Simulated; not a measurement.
# Na3N: the cost of one run

Method: DFT PBE, scalar-relativistic, plane waves, PAW.

### Step 1. The structure to begin with

Symmetry: Fm-3m, No. 225, cubic system. Conventional cell: a = 6.293 Å, b = 6.293 Å, c = 6.293 Å, α = 90.00°, β = 90.00°, γ = 90.00°. Around Na (site symmetry m-3m) lie 8 Na at 2.73 Å. Na (site symmetry -43m) is surrounded by 4 Na at 2.73 Å and 4 N at 2.73 Å. Around N (site symmetry m-3m) lie 8 Na at 2.73 Å.

Structure file:

```
Na N
1.0
     0.00000    3.14658    3.14658
     3.14658    0.00000    3.14658
     3.14658    3.14658    0.00000
Na N
3 1
Direct
  0.50000 0.50000 0.50000
  0.75000 0.75000 0.75000
  0.25000 0.25000 0.25000
  0.00000 0.00000 0.00000
```

The structure comes from the Materials Project (structure only).

### Step 2. A change within the space group

The change: strain xx, yy, zz, yz, xz, xy = +0.7, +0.7, +0.7, +0.0, +0.0, +0.0 %.

input.yaml

```yaml
crystal:
  lattice:
    - [0.0, 3.1683228678, 3.1683228678]
    - [3.1683228678, 0.0, 3.1683228678]
    - [3.1683228678, 3.1683228678, 0.0]
  atoms:
    - { symbol: Na, position: [0.5, 0.5, 0.5] }
    - { symbol: Na, position: [0.75, 0.75, 0.75] }
    - { symbol: Na, position: [0.25, 0.25, 0.25] }
    - { symbol: "N", position: [0.0, 0.0, 0.0] }
basis:
  ecutwfc: 420
kpoints:
  mp_grid: { grid: [12, 12, 12] }
hamiltonian:
  xc: pbe
scf:
  occupations: { method: gaussian, width: 0.1 }
output:
  forces: true
  stress: true
  eigenvalues: true
```

Command:

```bash
$ dft run input.yaml --threads 1 --pin off --max-ram 1331MiB --backend cpu --events-out ev --progress --plain --runs-dir out
```

What time and memory should one allow on 1 thread of an x86-64 CPU, shared host?

About 5.1 s, with a peak of 0.37 GiB.
